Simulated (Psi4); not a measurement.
# UHF/STO-3G run of CH2NOSi (SMILES O=C=N[SiH2])

What is the vertical doublet–quartet gap of CH2NOSi at UHF/STO-3G? 

The calculation is run with Psi4 1.11.

1 further run of the same task is left out (set aside as unsound or not needed).

## (1) Starting point

The species is CH2NOSi (6 atoms), meant as a doublet with charge 0. As SMILES, `O=C=N[SiH2]`. The shape is that of a PBE0-D4/def2-TZVP optimisation.

Bond lengths: O1–C2 1.164 Å, C2–N3 1.195 Å, N3–Si4 1.706 Å, Si4–H5 1.486 Å, Si4–H6 1.486 Å. Angles: O1–C2–N3 178.3°, C2–N3–Si4 162.2°, N3–Si4–H5 108.6°, N3–Si4–H6 108.6°, H5–Si4–H6 111.4°.

## (2) The energy at UHF/STO-3G

Contents of input.json:

```json
{
 "schema_name": "qcschema_input",
 "schema_version": 1,
 "molecule": {
  "schema_name": "qcschema_molecule",
  "schema_version": 2,
  "symbols": ["O", "C", "N", "Si", "H", "H"],
  "geometry": [2.05923456, -3.82801821, 3.04321495, 1.22548739, -2.22571943, 1.78654708, 0.40874776, -0.53838297, 0.52761153, -1.29124986, 1.11796198, -1.65407728, 0.49378544, 2.29450546, -3.47539532, -2.81663679, 3.05889968, -0.31520632],
  "molecular_charge": 0,
  "molecular_multiplicity": 2,
  "fix_symmetry": "c1",
  "fix_com": true,
  "fix_orientation": true
 },
 "driver": "energy",
 "model": {
  "method": "scf",
  "basis": "STO-3G"
 },
 "keywords": {
  "reference": "uhf",
  "puream": true,
  "e_convergence": 1e-09,
  "d_convergence": 1e-08,
  "scf_type": "pk",
  "maxiter": 200
 }
}
```

The run is started by

```
psi4 --qcschema input.json -n 1 --memory 1600MB
```

stdout (excerpt; [...] marks lines left out):

```text
[...]
  Running in c1 symmetry.
[...]
  Nuclear repulsion =  130.138313304408427
[...]
  Multiplicity = 2
[...]
  Nalpha       = 19
  Nbeta        = 18
[...]
    Number of basis functions: 26
[...]
   @UHF iter   1:  -451.59816293107417   -2.16854e+00   1.51532e-02 ADIIS/DIIS
[...]
   @UHF iter  19:  -451.69089501455619   -2.27374e-13   5.20000e-09 DIIS
[...]
   @S^2 Observed:                7.672980329E-01
[...]
    Orbital Energies [Eh]
    ---------------------
    Alpha Occupied:
       1A    -67.987654     2A    -20.288526     3A    -15.269157
       4A    -11.180790     5A     -5.978134     6A     -4.013660
       7A     -3.997484     8A     -3.997290     9A     -1.370386
      10A     -1.137780    11A     -0.753793    12A     -0.589041
      13A     -0.568799    14A     -0.562495    15A     -0.528431
      16A     -0.451760    17A     -0.359564    18A     -0.298060
      19A     -0.232185
    Alpha Virtual:
      20A      0.372608    21A      0.372901    22A      0.468822
      23A      0.527207    24A      0.574982    25A      0.735772
[...]
  @UHF Final Energy:  -451.69089501455619
   => Energetics <=
    Nuclear Repulsion Energy =            130.1383133044084275
    One-Electron Energy =                -885.0107267594828500
    Two-Electron Energy =                 303.1815184405181753
    Total Energy =                       -451.6908950145561903
  UHF NO Occupations:
  HONO-2 :   17  A 1.9994634
  HONO-1 :   18  A 1.9921783
[...]
 Multipole Moments:
 ------------------------------------------------------------------------------------
     Multipole            Electronic (a.u.)      Nuclear  (a.u.)        Total (a.u.)
 ------------------------------------------------------------------------------------
 L = 1.  Multiply by 2.5417464519 to convert [e a0] to [Debye]
 Dipole X            :         -6.9656670            6.2876858           -0.6779813
 Dipole Y            :         27.1922867          -26.7422702            0.4500165
 Dipole Z            :        -12.6292007           11.8105992           -0.8186015
 Magnitude           :                                                    1.1542451
[...]
```

The result, in JSON:

```text
{
 "driver": "energy",
 "model": {
  "method": "scf",
  "basis": "STO-3G"
 },
 "success": true,
 "return_result": -451.6908950145562,
 "properties": {
  "calcinfo_nbasis": 26,
  "calcinfo_nmo": 26,
  "calcinfo_nalpha": 19,
  "calcinfo_nbeta": 18,
  "calcinfo_natom": 6,
  "nuclear_repulsion_energy": 130.13831330440843,
  "return_energy": -451.6908950145562,
  "scf_one_electron_energy": -885.0107267594828,
  "scf_two_electron_energy": 303.1815184405182,
  "scf_dipole_moment": [-0.6779812573270076, 0.4500165084762777, -0.8186014845576786],
  "scf_total_energy": -451.6908950145562,
  "scf_iterations": 19
 }
}
```

Run time: 2.5 s. Hardware: 1 thread of Intel Xeon Platinum 8223CL at 3.00GHz (Skylake/Cascade Lake), shared host; peak memory 0.18 GiB.

## (3) The quartet

Contents of job.py:

```python
import psi4

psi4.set_memory('1600 MB')
psi4.set_num_threads(1)
psi4.core.set_output_file('run.log', False)

geom = psi4.geometry("""
0 4
O      2.05923456    -3.82801821     3.04321495
C      1.22548739    -2.22571943     1.78654708
N      0.40874776    -0.53838297     0.52761153
Si    -1.29124986     1.11796198    -1.65407728
H      0.49378544     2.29450546    -3.47539532
H     -2.81663679     3.05889968    -0.31520632
units au
symmetry c1
""")

psi4.set_options({
    'basis': 'STO-3G',
    'reference': 'uhf',
    'puream': True,
    'e_convergence': 1e-09,
    'd_convergence': 1e-08,
    'scf_type': 'pk',
    'maxiter': 200,
})

e_tot, wfn = psi4.energy('hf', return_wfn=True)
print(f'hf energy: {e_tot:.10f} Eh')
for k, v in sorted(psi4.core.scalar_variables().items()):
    print(f'{k:45s} {v:18.10f}')
```

The run is started by

```
python job.py
```

run.log (excerpt; [...] marks lines left out):

```text
[...]
  Running in c1 symmetry.
[...]
  Nuclear repulsion =  130.138313304408427
[...]
  Multiplicity = 4
[...]
  Nalpha       = 20
  Nbeta        = 17
[...]
    Number of basis functions: 26
[...]
   @UHF iter   1:  -451.34521972903985   -1.91560e+00   1.23209e-02 ADIIS/DIIS
[...]
   @UHF iter  20:  -451.48301225279289   -4.54747e-13   6.45279e-09 DIIS
[...]
   @S^2 Observed:                3.757421517E+00
[...]
    Orbital Energies [Eh]
    ---------------------
    Alpha Occupied:
       1A    -67.991871     2A    -20.347573     3A    -15.318753
       4A    -11.014816     5A     -5.982623     6A     -4.017978
       7A     -4.001687     8A     -4.001206     9A     -1.397435
      10A     -1.172157    11A     -0.771872    12A     -0.650190
      13A     -0.621100    14A     -0.562847    15A     -0.550000
      16A     -0.517557    17A     -0.429150    18A     -0.405783
      19A     -0.251570    20A     -0.065304
    Alpha Virtual:
      21A      0.400794    22A      0.446925    23A      0.520258
      24A      0.544055    25A      0.715100    26A      1.514582
[...]
  @UHF Final Energy:  -451.48301225279289
   => Energetics <=
    Nuclear Repulsion Energy =            130.1383133044084275
    One-Electron Energy =                -884.8652509664038917
    Two-Electron Energy =                 303.2439254092025180
    Total Energy =                       -451.4830122527928893
  UHF NO Occupations:
  HONO-2 :   18  A 1.0000000
  HONO-1 :   19  A 1.0000000
[...]
 Multipole Moments:
 ------------------------------------------------------------------------------------
     Multipole            Electronic (a.u.)      Nuclear  (a.u.)        Total (a.u.)
 ------------------------------------------------------------------------------------
 L = 1.  Multiply by 2.5417464519 to convert [e a0] to [Debye]
 Dipole X            :          0.6925607           -1.3705832           -0.6780225
 Dipole Y            :         -2.9897415            3.4804320            0.4906905
 Dipole Z            :          1.4469051           -2.2751166           -0.8282114
 Magnitude           :                                                    1.1774659
[...]
```

On the terminal:

```text
hf energy: -451.4830122528 Eh
CURRENT ENERGY                                   -451.4830122528
CURRENT REFERENCE ENERGY                         -451.4830122528
DD SOLVATION ENERGY                                 0.0000000000
HF KINETIC ENERGY                                 446.8374646218
HF POTENTIAL ENERGY                              -898.3204768746
HF TOTAL ENERGY                                  -451.4830122528
HF VIRIAL RATIO                                     2.0103965043
NUCLEAR REPULSION ENERGY                          130.1383133044
ONE-ELECTRON ENERGY                              -884.8652509664
PCM POLARIZATION ENERGY                             0.0000000000
PE ENERGY                                           0.0000000000
SCF ITERATION ENERGY                             -451.4830122528
SCF ITERATIONS                                     20.0000000000
SCF TOTAL ENERGY                                 -451.4830122528
TWO-ELECTRON ENERGY                               303.2439254092
```

Run time: 2.5 s. Hardware: 1 thread of Intel Xeon Platinum 8223CL at 3.00GHz (Skylake/Cascade Lake), shared host; peak memory 0.18 GiB.

## (4) What came out

Level: UHF/STO-3G.

```
                                        quantity          value
                           doublet: total energy  -451.69090 Eh
                          doublet: dipole moment         2.93 D
     doublet: HOMO energy (highest over α and β)       -6.32 eV
      doublet: LUMO energy (lowest over α and β)        5.26 eV
                                   doublet: ⟨S²⟩          0.767
                           quartet: total energy  -451.48301 Eh
                          quartet: dipole moment         2.99 D
     quartet: HOMO energy (highest over α and β)       -1.78 eV
      quartet: LUMO energy (lowest over α and β)        5.31 eV
                                   quartet: ⟨S²⟩          3.757
vertical energy of the quartet above the doublet       5.657 eV
```

At this shape the quartet lies 5.66 eV (546 kJ/mol) above the doublet. In a minimal basis such a difference can be off by several eV, whatever the method.
